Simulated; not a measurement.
**Sc4InSb: what a guessed cell relaxes into**

Aim: relax a trial structure of Sc4InSb and see where it ends.

Computed with an electronic-structure code (DFT PBE, scalar-relativistic, plane waves, PAW, unless a step's input says otherwise).

### 1 Starting point

It takes space group F-43m (No. 216, cubic). Conventional cell: a = 7.839 Å, b = 7.839 Å, c = 7.839 Å, α = 90.00°, β = 90.00°, γ = 90.00°. Sc (site symmetry 3m) has 6 Sc at 2.77 to 2.78 Å as nearest neighbours. In (site symmetry -43m) is surrounded by 12 Sc at 3.25 Å and 4 Sb at 3.39 Å. Sb (site symmetry -43m) has 12 Sc at 3.25 Å and 4 In at 3.39 Å as nearest neighbours.

As a file:

```
Sc In Sb
1.0
     0.00000    3.91943    3.91943
     3.91943    0.00000    3.91943
     3.91943    3.91943    0.00000
Sc In Sb
4 1 1
Direct
  0.12562 0.62479 0.62479
  0.62479 0.62479 0.12562
  0.62479 0.12562 0.62479
  0.62479 0.62479 0.62479
  0.00000 0.00000 0.00000
  0.25000 0.25000 0.25000
```

The cell is invented: species swapped into a database cell of LuNi4Sn (F-43m, No. 216), with In on the Lu sites, Sc on the Ni sites and Sb on the Sn sites. Lengths come from tabulated atomic sizes and are only a guess.

### 2 The guess as it stands, on a coarse mesh

input.yaml

```yaml
crystal:
  lattice:
    - [0.0, 3.91943401, 3.91943401]
    - [3.91943401, 0.0, 3.91943401]
    - [3.91943401, 3.91943401, 0.0]
  atoms:
    - { symbol: Sc, position: [0.12562102, 0.62479299, 0.62479299] }
    - { symbol: Sc, position: [0.62479299, 0.62479299, 0.12562102] }
    - { symbol: Sc, position: [0.62479299, 0.12562102, 0.62479299] }
    - { symbol: Sc, position: [0.62479299, 0.62479299, 0.62479299] }
    - { symbol: In, position: [0.0, 0.0, 0.0] }
    - { symbol: Sb, position: [0.25, 0.25, 0.25] }
basis:
  ecutwfc: 420
kpoints:
  mp_grid: { grid: [4, 4, 4] }
hamiltonian:
  xc: pbe
scf:
  occupations: { method: gaussian, width: 0.1 }
  lower_state_search: "off"
output:
  forces: true
  stress: true
  eigenvalues: true
```

The run is started by

```bash
> dft run input.yaml --threads 1 --pin off --max-ram 2560MiB --backend cpu --events-out ev --progress --plain --runs-dir out
```

Log (excerpt; [...] marks lines left out):

```text
Warning: RAYON_NUM_THREADS=1 ignored (pool sized by the plan → 1); use --threads N
[...]
Pseudopotentials: kind: paw
Pseudopotential: Sc, paw, valence charge 11, recommended cutoff 420 eV (normal), Sc.paw
Pseudopotential: In, paw, valence charge 13, recommended cutoff 420 eV (normal), In.paw
Pseudopotential: Sb, paw, valence charge 15, recommended cutoff 420 eV (normal), Sb.paw
Functional definition: PBE
[...]
Crystal: 6 atoms, lattice volume = 120.420 Å³
Basis set: ecut = 420 eV, 2397 PW (Γ), exchange–correlation on 80×80×80 points (8 copies of the dense FFT grid, shifted against one another)
Bands: 44, of which v1, the nominal top of the filled ones, is band 36 counted from 1 (35 counted from 0)
Symmetry: 24 space group operations
Space group: F-43m (ITA 216), of the structure as read, at distance tolerance 4.9e-5 Å
k-points: 8 of 64 (time reversal used)
[...]
SCF iter   1: F=—  HF=-20624.988988 eV  |F-HF|=—  |Δ(HF+E_count)|=         —  Δρ=2.72e-3  dr2=7.38e-3  ethr=1.77e-3  ⟨swp⟩=7.0  Hψ=1465  notcnv=0
[...]
SCF iter   6: F=-20624.987379 eV  HF=-20624.987379 eV  |F-HF|=2.67e-8  |Δ(HF+E_count)|=   9.37e-8  Δρ=5.65e-6  dr2=4.22e-8  ethr=1.39e-10  ⟨swp⟩=10.2  Hψ=1445  notcnv=0
[...]
SCF converged after 6 iterations
Free energy (F): -20624.987379 eV
[...]
E sigma→0 (E₀):  -20624.976408 eV
Entropy (-TS):   -0.021942 eV (-3.657 meV/atom)
Fermi energy:    13.126555 eV
[...]
--- Forces (eV/Å), atoms counted from 1 ---
  atom   1  Sc     0.06542661    -0.06542661    -0.06542661
  atom   2  Sc    -0.06542661    -0.06542661     0.06542661
  atom   3  Sc    -0.06542661     0.06542661    -0.06542661
  atom   4  Sc     0.06542661     0.06542661     0.06542661
  atom   5  In    -0.00000000     0.00000000     0.00000000
  atom   6  Sb     0.00000000    -0.00000000     0.00000000
[...]
--- Stress (GPa, compression-positive) ---
       12.781110      -0.000000      -0.000000
       -0.000000      12.781110       0.000000
       -0.000000       0.000000      12.781110
  P = ⅓ Tr σ = 12.7811 GPa (127.811 kbar)
--- Band table (eV; the first three rows and the last of 8) ---
[...]
```

Wall time 4.2 s (1 thread of Arm Neoverse V1, shared host); peak memory 0.36 GiB.

The probe gives pressure 12.8 GPa, largest force 0.11 eV/Å, gap on this mesh none (metal). A guess like this is first relaxed loosely on the coarse mesh.

### 3 Coarse relaxation

input.yaml: that of step 2 with these lines changed.

```diff
@@ -25 +25,6 @@
   eigenvalues: true
+relax:
+  adjacent_minimum: "off"
+  f_tol: 0.04
+  max_steps: 70
+  cell: { stress_tol: 0.4 }
```

The run is started by

```bash
> dft run input.yaml --threads 1 --pin off --max-ram 2560MiB --backend cpu --events-out ev --progress --plain --runs-dir out
```

Log:

```text
Warning: RAYON_NUM_THREADS=1 ignored (pool sized by the plan → 1); use --threads N
Engine: dft, aarch64-unknown-linux-gnu
[... 5 set-up lines as earlier in the session ...]
  parameter kappa = 0.804
  parameter beta = 0.06672455060314922
  exchange = pbe_x(kappa = kappa, mu = beta*pi^2/3)
  correlation = pbe_c(beta = beta)
Crystal: 6 atoms, lattice volume = 120.420 Å³
Basis set: ecut = 420 eV, 2397 PW (Γ), exchange–correlation on 80×80×80 points (8 copies of the dense FFT grid, shifted against one another)
Bands: 44, of which v1, the nominal top of the filled ones, is band 36 counted from 1 (35 counted from 0)
[... 2 set-up lines as earlier in the session ...]
k-points: 8 of 64 (time reversal used)
Non-local potential: Sc, projectors of the file, l = 0: 3, l = 1: 2, l = 2: 3, l = 3: 1
Non-local potential: In, projectors of the file, l = 0: 2, l = 1: 2, l = 2: 2, l = 3: 2
Non-local potential: Sb, projectors of the file, l = 0: 2, l = 1: 2, l = 2: 2, l = 3: 2
PAW form: soft (Blöchl's): semilocal exchange-correlation on the pseudo side does not see the compensation charge
PAW one-centre angular grid: Sc, 590 points (default); XC on 64 Gauss nodes
PAW one-centre angular grid: In, 590 points (default); XC on 64 Gauss nodes
PAW one-centre angular grid: Sb, 590 points (default); XC on 64 Gauss nodes
Initial density: superposition of atomic densities (neutral atoms: chi_scale 0, normalization atom), corrected by the library's trained network
Initial wavefunctions: pseudopotential atomic-orbital guess
Functional: x = pbe(κ = 0.804, μ = 0.2195149727645171), c = pbe(β = 0.06672455060314922)
SCF iter   1: F=—  HF=-20624.988988 eV  |F-HF|=—  |Δ(HF+E_count)|=         —  Δρ=2.72e-3  dr2=7.38e-3  ethr=1.77e-3  ⟨swp⟩=7.0  Hψ=1465  notcnv=0
preconditioner: auto → Kerker (q_TF=auto, 2.504 Å⁻¹)  [metal: Δε(μ)=0.084 eV  Ē_g=7.915 eV  σ=0.100 eV  W_gap=0.45  n_scr=26 (ndim 8)  ℏωp=18.5 eV  f_vac=0.000  D(μ)=4.29/eV (n_scr^D=26)]
SCF iter   2: F=—  HF=-20624.987622 eV  |F-HF|=—  |Δ(HF+E_count)|=   1.37e-3  Δρ=1.56e-3  dr2=2.71e-3  ethr=1.03e-5  ⟨swp⟩=1.8  Hψ=443  notcnv=0
SCF iter   3: F=—  HF=-20624.987392 eV  |F-HF|=—  |Δ(HF+E_count)|=   2.30e-4  Δρ=3.63e-4  dr2=1.77e-4  ethr=3.76e-6  ⟨swp⟩=2.8  Hψ=603  notcnv=0
SCF iter   4: F=—  HF=-20624.987360 eV  |F-HF|=—  |Δ(HF+E_count)|=   3.18e-5  Δρ=1.36e-4  dr2=2.25e-5  ethr=2.46e-7  ⟨swp⟩=2.0  Hψ=596  notcnv=0
SCF iter   5: F=—  HF=-20624.987379 eV  |F-HF|=—  |Δ(HF+E_count)|=   1.86e-5  Δρ=2.05e-5  dr2=3.79e-7  ethr=3.12e-8  ⟨swp⟩=2.0  Hψ=542  notcnv=0
SCF iter   6: F=-20624.987379 eV  HF=-20624.987379 eV  |F-HF|=2.73e-8  |Δ(HF+E_count)|=   9.16e-8  Δρ=5.67e-6  dr2=4.28e-8  ethr=1.39e-10  ⟨swp⟩=10.1  Hψ=1441  notcnv=0
SCF 1 converged in 6 iterations: F = -20624.987379 eV  dr2 = 4.28e-8
relax step   1: F+E_penalty+E_count = -20624.98737875 eV  Δ(F+E_penalty+E_count) = +0.000e0 eV  max|allowed force component| = 6.543e-2 eV/Å  Δτ_max = 0.0000 Å  P = +12.781 GPa  Ω = 120.420 Å³  (6 SCF iters, dr2 threshold 1.00e-7 eV, accepted)
Crystal: 6 atoms, lattice volume = 138.905 Å³
Basis set: ecut = 420 eV, 2733 PW (Γ), exchange–correlation on 80×80×80 points (8 copies of the dense FFT grid, shifted against one another)
Initial density: handed on by an earlier stage of this run
Initial wavefunctions: those handed on with the density
iter 1 solved again at ethr=2.09e-3 eV; its pass at ethr=3.10e-3 eV (dr2=1.50e0 eV) is discarded
SCF iter   1: F=—  HF=-20626.099894 eV  |F-HF|=—  |Δ(HF+E_count)|=         —  Δρ=1.63e-2  dr2=1.52e0  ethr=2.09e-3  ⟨swp⟩=1.0  Hψ=1930  notcnv=0
preconditioner: auto → Kerker (q_TF=auto, 2.445 Å⁻¹)  [metal: Δε(μ)=0.044 eV  Ē_g=7.996 eV  σ=0.100 eV  W_gap=0.24  n_scr=26 (ndim 8)  ℏωp=17.3 eV  f_vac=0.000  D(μ)=4.88/eV (n_scr^D=26)]
SCF iter   2: F=—  HF=-20625.883512 eV  |F-HF|=—  |Δ(HF+E_count)|=   2.16e-1  Δρ=8.71e-3  dr2=4.88e-1  ethr=2.09e-3  ⟨swp⟩=2.2  Hψ=439  notcnv=0
SCF iter   3: F=—  HF=-20625.785041 eV  |F-HF|=—  |Δ(HF+E_count)|=   9.85e-2  Δρ=1.53e-3  dr2=3.84e-3  ethr=6.78e-4  ⟨swp⟩=2.2  Hψ=510  notcnv=0  defer=6
SCF iter   4: F=—  HF=-20625.784910 eV  |F-HF|=—  |Δ(HF+E_count)|=   1.31e-4  Δρ=4.64e-4  dr2=4.38e-4  ethr=5.33e-6  ⟨swp⟩=2.2  Hψ=539  notcnv=0  defer=6
SCF iter   5: F=—  HF=-20625.784874 eV  |F-HF|=—  |Δ(HF+E_count)|=   3.53e-5  Δρ=1.61e-4  dr2=4.65e-5  ethr=6.09e-7  ⟨swp⟩=2.0  Hψ=426  notcnv=0  defer=6
SCF iter   6: F=—  HF=-20625.784872 eV  |F-HF|=—  |Δ(HF+E_count)|=   2.90e-6  Δρ=3.50e-5  dr2=2.60e-6  ethr=6.46e-8  ⟨swp⟩=2.0  Hψ=465  notcnv=0  defer=6
SCF iter   7: F=-20625.784871 eV  HF=-20625.784871 eV  |F-HF|=1.82e-8  |Δ(HF+E_count)|=   3.68e-7  Δρ=6.12e-6  dr2=4.83e-8  ethr=8.33e-10  ⟨swp⟩=10.9  Hψ=1576  notcnv=0
the search or the solves at the SCF's close seem to have found levels that the self-consistency loop had missed (the run counts 3). By its estimate they hold under 1e-12 electrons; where the run keeps them, the occupations were computed again with them
SCF 2 converged in 7 iterations: F = -20625.784871 eV  dr2 = 4.83e-8
relax step   2: F+E_penalty+E_count = -20625.78487119 eV  Δ(F+E_penalty+E_count) = -7.975e-1 eV  max|allowed force component| = 1.735e-3 eV/Å  Δτ_max = 0.0058 Å  P = +2.326 GPa  Ω = 138.905 Å³  energy of the carried Pulay correction = -4.129e-3 eV  (7 SCF iters, dr2 threshold 6.00e-7 eV, accepted)
Crystal: 6 atoms, lattice volume = 143.811 Å³
Basis set: ecut = 420 eV, 2741 PW (Γ), exchange–correlation on 80×80×80 points (8 copies of the dense FFT grid, shifted against one another)
iter 1 solved again at ethr=1.02e-4 eV; its pass at ethr=3.10e-3 eV (dr2=7.34e-2 eV) is discarded
SCF iter   1: F=—  HF=-20625.840928 eV  |F-HF|=—  |Δ(HF+E_count)|=         —  Δρ=3.54e-3  dr2=7.56e-2  ethr=1.02e-4  ⟨swp⟩=1.2  Hψ=1840  notcnv=0
preconditioner: auto → Kerker (q_TF=auto, 2.431 Å⁻¹)  [metal: Δε(μ)=0.010 eV  Ē_g=7.595 eV  σ=0.100 eV  W_gap=0.05  n_scr=26 (ndim 8)  ℏωp=17.0 eV  f_vac=0.000  D(μ)=5.88/eV (n_scr^D=58)]
SCF iter   2: F=—  HF=-20625.830335 eV  |F-HF|=—  |Δ(HF+E_count)|=   1.06e-2  Δρ=1.89e-3  dr2=2.42e-2  ethr=1.02e-4  ⟨swp⟩=1.5  Hψ=361  notcnv=0
SCF iter   3: F=—  HF=-20625.825665 eV  |F-HF|=—  |Δ(HF+E_count)|=   4.67e-3  Δρ=3.36e-4  dr2=1.98e-4  ethr=3.36e-5  ⟨swp⟩=2.0  Hψ=429  notcnv=0
SCF iter   4: F=—  HF=-20625.825643 eV  |F-HF|=—  |Δ(HF+E_count)|=   2.13e-5  Δρ=1.07e-4  dr2=2.43e-5  ethr=2.74e-7  ⟨swp⟩=2.0  Hψ=478  notcnv=0
SCF iter   5: F=—  HF=-20625.825641 eV  |F-HF|=—  |Δ(HF+E_count)|=   2.07e-6  Δρ=3.62e-5  dr2=2.50e-6  ethr=3.37e-8  ⟨swp⟩=2.1  Hψ=423  notcnv=0
SCF iter   6: F=-20625.825641 eV  HF=-20625.825641 eV  |F-HF|=8.86e-8  |Δ(HF+E_count)|=   2.10e-7  Δρ=8.23e-6  dr2=1.58e-7  ethr=8.33e-10  ⟨swp⟩=8.5  Hψ=1527  notcnv=0
SCF 3 converged in 6 iterations: F = -20625.825641 eV  dr2 = 1.58e-7
relax step   3: F+E_penalty+E_count = -20625.82564103 eV  Δ(F+E_penalty+E_count) = -4.077e-2 eV  max|allowed force component| = 5.351e-3 eV/Å  Δτ_max = 0.0001 Å  P = +0.436 GPa  Ω = 143.811 Å³  energy of the carried Pulay correction = -5.075e-3 eV  (6 SCF iters, dr2 threshold 6.00e-7 eV, accepted)
Crystal: 6 atoms, lattice volume = 144.993 Å³
iter 1 solved again at ethr=5.30e-6 eV; its pass at ethr=3.10e-3 eV (dr2=3.81e-3 eV) is discarded
SCF iter   1: F=—  HF=-20625.827920 eV  |F-HF|=—  |Δ(HF+E_count)|=         —  Δρ=8.34e-4  dr2=4.24e-3  ethr=5.30e-6  ⟨swp⟩=2.8  Hψ=1722  notcnv=0
preconditioner: auto → Kerker (q_TF=auto, 2.428 Å⁻¹)  [metal: Δε(μ)=0.086 eV  Ē_g=7.537 eV  σ=0.100 eV  W_gap=0.43  n_scr=26 (ndim 8)  ℏωp=16.9 eV  f_vac=0.000  D(μ)=6.17/eV (n_scr^D=58)]
SCF iter   2: F=—  HF=-20625.827331 eV  |F-HF|=—  |Δ(HF+E_count)|=   5.89e-4  Δρ=4.33e-4  dr2=1.29e-3  ethr=5.30e-6  ⟨swp⟩=1.9  Hψ=367  notcnv=0
SCF iter   3: F=—  HF=-20625.827080 eV  |F-HF|=—  |Δ(HF+E_count)|=   2.51e-4  Δρ=7.44e-5  dr2=1.47e-5  ethr=1.79e-6  ⟨swp⟩=2.0  Hψ=429  notcnv=0
SCF iter   4: F=—  HF=-20625.827093 eV  |F-HF|=—  |Δ(HF+E_count)|=   1.29e-5  Δρ=2.63e-5  dr2=1.17e-6  ethr=2.05e-8  ⟨swp⟩=2.0  Hψ=433  notcnv=0
iter 5 did not close the SCF: its close was put off for the readings that it lacked (scf_convergence_deferred on its scf_iter line)
SCF iter   5: F=-20625.827092 eV  HF=-20625.827093 eV  |F-HF|=4.68e-8  |Δ(HF+E_count)|=   7.49e-8  Δρ=8.53e-6  dr2=1.36e-7  ethr=1.63e-9  ⟨swp⟩=2.0  Hψ=424  notcnv=0
SCF iter   6: F=-20625.827092 eV  HF=-20625.827092 eV  |F-HF|=3.71e-9  |Δ(HF+E_count)|=   1.73e-8  Δρ=2.03e-6  dr2=7.87e-9  ethr=1.88e-10  ⟨swp⟩=2.9  Hψ=1191  notcnv=0
SCF 4 converged in 6 iterations: F = -20625.827092 eV  dr2 = 7.87e-9
relax step   4: F+E_penalty+E_count = -20625.82709248 eV  Δ(F+E_penalty+E_count) = -1.451e-3 eV  max|allowed force component| = 1.835e-3 eV/Å  Δτ_max = 0.0007 Å  P = +0.017 GPa  Ω = 144.993 Å³  energy of the carried Pulay correction = -5.295e-3 eV  (6 SCF iters, dr2 threshold 4.75e-7 eV, accepted)
Initial wavefunctions: pseudopotential atomic-orbital guess (no wavefunctions were taken with the density)
iter 1 solved again at ethr=6.06e-7 eV; its pass at ethr=3.10e-3 eV (dr2=4.36e-4 eV) is discarded
SCF iter   1: F=—  HF=-20625.830879 eV  |F-HF|=—  |Δ(HF+E_count)|=         —  Δρ=2.10e-4  dr2=9.29e-6  ethr=6.06e-7  ⟨swp⟩=3.4  Hψ=2351  notcnv=0
preconditioner: auto → Kerker (q_TF=auto, 2.428 Å⁻¹)  [metal: Δε(μ)=0.092 eV  Ē_g=7.516 eV  σ=0.100 eV  W_gap=0.45  n_scr=26 (ndim 8)  ℏωp=16.9 eV  f_vac=0.000  D(μ)=6.26/eV (n_scr^D=58)]
SCF iter   2: F=—  HF=-20625.830884 eV  |F-HF|=—  |Δ(HF+E_count)|=   4.81e-6  Δρ=1.08e-4  dr2=2.29e-6  ethr=1.29e-8  ⟨swp⟩=2.2  Hψ=528  notcnv=0
SCF iter   3: F=—  HF=-20625.830898 eV  |F-HF|=—  |Δ(HF+E_count)|=   1.45e-5  Δρ=1.58e-5  dr2=7.47e-8  ethr=3.18e-9  ⟨swp⟩=3.0  Hψ=725  notcnv=0
iter 4 did not close the SCF: its close was put off for the readings that it lacked (scf_convergence_deferred on its scf_iter line)
SCF iter   4: F=-20625.830898 eV  HF=-20625.830898 eV  |F-HF|=4.04e-10  |Δ(HF+E_count)|=   6.45e-8  Δρ=8.58e-7  dr2=1.28e-9  ethr=1.04e-10  ⟨swp⟩=2.0  Hψ=477  notcnv=0
iter 5 did not close the SCF: its close was put off for the readings that it lacked (scf_convergence_deferred on its scf_iter line)
SCF iter   5: F=-20625.830898 eV  HF=-20625.830898 eV  |F-HF|=6.91e-11  |Δ(HF+E_count)|=  1.82e-11  Δρ=2.23e-7  dr2=9.02e-11  ethr=1.77e-12  ⟨swp⟩=2.0  Hψ=480  notcnv=0
SCF iter   6: F=-20625.830898 eV  HF=-20625.830898 eV  |F-HF|=1.82e-11  |Δ(HF+E_count)|=  2.18e-11  Δρ=6.80e-8  dr2=9.72e-12  ethr=1.00e-12  ⟨swp⟩=3.6  Hψ=894  notcnv=0
SCF 5 converged in 6 iterations: F = -20625.830898 eV  dr2 = 9.72e-12
relax step   5: F+E_penalty+E_count = -20625.83089817 eV  Δ(F+E_penalty+E_count) = -3.806e-3 eV  max|allowed force component| = 1.812e-3 eV/Å  Δτ_max = 0.0000 Å  P = +0.013 GPa  Ω = 144.993 Å³  stress off target by 1.28e-2 GPa  SCF on the basis re-selected at this cell (its energy is not comparable with the rows above)  (6 SCF iters)
basis re-selected at this cell: Δ(F+E_penalty+E_count) = -3.806e-3 eV, ΔP = -0.004 GPa vs the last step (what re-selecting the basis moved, of the pressure what is left beyond the Pulay correction that the steps carried, after the strain that the cell walked since its last selection, with what the two solves' SCF thresholds leave and, on support functions, any second-order correction that the steps lacked; it is no measure of the basis error at this ecutwfc). This SCF's stress stands 1.28e-2 GPa from its target on what of the cell is left free (relax.cell.stress_tol is 4.00e-1 GPa) and its largest allowed force component is 1.81e-3 eV/Å (relax.f_tol is 4.00e-2 eV/Å): within both
SCF converged after 6 iterations
Free energy (F): -20625.830898 eV
Harris-Foulkes:  -20625.830898 eV  (|F-HF|=1.82e-11)
Internal energy: -20625.799614 eV  (E = F + TS)
E sigma→0 (E₀):  -20625.815256 eV
Entropy (-TS):   -0.031284 eV (-5.214 meV/atom)
Fermi energy:    10.482936 eV
--- Per-component energies (eV) ---
  E_band       = -801.227165
  E_kinetic    = 1496.286862
  E_local      = -5840.930412  (includes V_loc(G=0)·N_el)
  E_nonlocal   = 1066.847838
  E_hartree    = 2227.981820
  E_xc         = -771.798676
  E_vxc        = -713.298105  (∫ρ·V_xc dr)
  E_paw        = -12554.566203  (= ΣΔE_a)
  E_vpaw       = -1266.096872  (= ΣTr[D̂ρ^β])
  E_aug_tail   = 0.000071  (compensation charges beyond the density's cutoff)
  E_ewald      = -6249.620914
  E_smearing   = -0.031284  (= −TS)
  E_closure    = -0.000000  (closes the sum)
  Σ components = -20625.830898   (vs F -20625.830898, Δ=0.00e0)
--- Forces (eV/Å), atoms counted from 1 ---
  atom   1  Sc    -0.00181200     0.00181200     0.00181200
  atom   2  Sc     0.00181200     0.00181200    -0.00181200
  atom   3  Sc     0.00181200    -0.00181200     0.00181200
  atom   4  Sc    -0.00181200    -0.00181200    -0.00181200
  atom   5  In     0.00000000     0.00000000     0.00000000
  atom   6  Sb     0.00000000    -0.00000000    -0.00000000
  max |Σ_I F_I| component: 2.09e-17 eV/Å
--- Stress (GPa, compression-positive) ---
        0.012791      -0.000000      -0.000000
       -0.000000       0.012791       0.000000
       -0.000000       0.000000       0.012791
  P = ⅓ Tr σ = 0.0128 GPa (0.128 kbar)
--- Band table (eV; the first three rows and the last of 8) ---
  k-point 0: bands = ["-39.1190", "-38.9869", "-38.9869", "-38.9869", "-18.3809", "-18.3809", "-18.3735", "-18.3735", "-18.3735", "-18.2068", "-17.9173", "-17.9173", "-17.9173", "-17.8256", "-17.8256", "-17.5399", "-17.5399", "-17.5399", "-17.3476", "-17.3476", "-17.3476", "-3.4129", "-3.4129", "-3.4037", "-3.4037", "-3.4037", "0.8606", "5.9226", "7.6576", "7.6576", "7.6576", "7.7778", "9.4597", "9.4597", "9.4597", "10.0216", "10.0216", "10.0216", "10.7592", "10.7592", "12.4794", "13.1734", "13.3065", "13.3065"]
  k-point 1: bands = ["-39.1053", "-39.0009", "-38.9869", "-38.9869", "-18.3800", "-18.3800", "-18.3731", "-18.3731", "-18.3729", "-18.1365", "-17.8900", "-17.8900", "-17.8897", "-17.8033", "-17.8033", "-17.5819", "-17.5819", "-17.5399", "-17.4563", "-17.3594", "-17.3594", "-3.4138", "-3.4138", "-3.4055", "-3.4029", "-3.4029", "1.0492", "5.2394", "7.4777", "7.7154", "7.7154", "8.4690", "9.3729", "9.3729", "9.4774", "10.2819", "10.2819", "10.5008", "11.0093", "11.0093", "11.7824", "12.1952", "12.1952", "13.1561"]
  k-point 2: bands = ["-39.0863", "-39.0203", "-38.9870", "-38.9870", "-18.3790", "-18.3790", "-18.3729", "-18.3729", "-18.3722", "-18.0687", "-17.8739", "-17.8739", "-17.7748", "-17.7173", "-17.7173", "-17.6788", "-17.6788", "-17.6497", "-17.5398", "-17.3687", "-17.3687", "-3.4146", "-3.4146", "-3.4076", "-3.4022", "-3.4022", "1.2706", "4.7676", "6.9750", "7.7814", "7.7814", "9.0642", "9.3657", "9.3657", "10.2958", "10.3944", "10.3944", "10.7597", "11.4685", "11.4685", "11.5644", "11.5644", "11.5958", "12.6075"]
  k-point 7: bands = ["-39.0548", "-39.0520", "-38.9870", "-38.9870", "-18.3788", "-18.3777", "-18.3728", "-18.3725", "-18.3722", "-17.9078", "-17.9024", "-17.8350", "-17.8340", "-17.7143", "-17.7086", "-17.7063", "-17.7005", "-17.5943", "-17.5942", "-17.4129", "-17.4126", "-3.4163", "-3.4141", "-3.4078", "-3.4026", "-3.4016", "1.3848", "4.9121", "6.6027", "6.7647", "8.6925", "9.2024", "9.4731", "9.5380", "10.3878", "10.5040", "10.5747", "10.6257", "11.1729", "11.2113", "11.8430", "11.9015", "12.1730", "12.2954"]
--- Relaxed structure (4 steps of the walk, 4 accepted, 1 SCFs on fresh bases) ---
  F+E_penalty+E_count = -20625.83089817 eV   max|allowed force component| = 1.812e-3 eV/Å   (the final SCF, on the basis selected at the relaxed cell)
  cell:  # Å, volume = 144.9933 Å³
    - [1.7706417814312174e-33, 4.169710839958994, 4.169710839958994]
    - [4.169710839958994, 8.78951675674489e-34, 4.169710839958994]
    - [4.169710839958994, 4.169710839958994, 1.98719509282928e-33]
  atoms:
    - { symbol: Sc, position: [0.12416001699388779, 0.6252799943353707, 0.6252799943353707] }
    - { symbol: Sc, position: [0.6252799943353707, 0.6252799943353707, 0.12416001699388779] }
    - { symbol: Sc, position: [0.6252799943353707, 0.12416001699388779, 0.6252799943353707] }
    - { symbol: Sc, position: [0.6252799943353707, 0.6252799943353707, 0.6252799943353707] }
    - { symbol: In, position: [3.3529198755656714e-17, 3.354936911908389e-17, 3.3558589856650573e-17] }
    - { symbol: Sb, position: [0.25, 0.25, 0.25] }
```

Wall time 27 s (1 thread of Arm Neoverse V1, shared host); peak memory 0.4 GiB.

The steps of the relaxation:

| step | E - E(step 1) (eV/cell) | largest force component (eV/Å) | pressure (GPa) | volume (Å³) |
| --- | --- | --- | --- | --- |
| 1 | 0.0000 | 0.0654 | 12.78 | 120.42 |
| 2 | -0.7975 | 0.0017 | 2.33 | 138.90 |
| 3 | -0.8383 | 0.0054 | 0.44 | 143.81 |
| 4 | -0.8397 | 0.0018 | 0.02 | 144.99 |
| 5 | -0.8435 | 0.0018 | 0.01 | 144.99 |

Step 1 is the start. Step 5 repeats the geometry before it on a plane-wave basis chosen anew for that cell, so its energy need not be comparable with the rows above.

Lengths and angles in the start's conventional setting:

|  | before | after | change |
| --- | --- | --- | --- |
| a (Å) | 7.839 | 8.339 | +6.4 % |
| b (Å) | 7.839 | 8.339 | +6.4 % |
| c (Å) | 7.839 | 8.339 | +6.4 % |
| volume (Å³/atom) | 20.07 | 24.17 | +20.4 % |
| shortest distance (Å) | 2.767 | 2.942 | +6.3 % |
| space group (0.01 Å) | F-43m | F-43m | same |

Forces and stress were held to the start's 24 operations: a distortion of lower symmetry was not tested.

(Continued in part 2 of 2.)
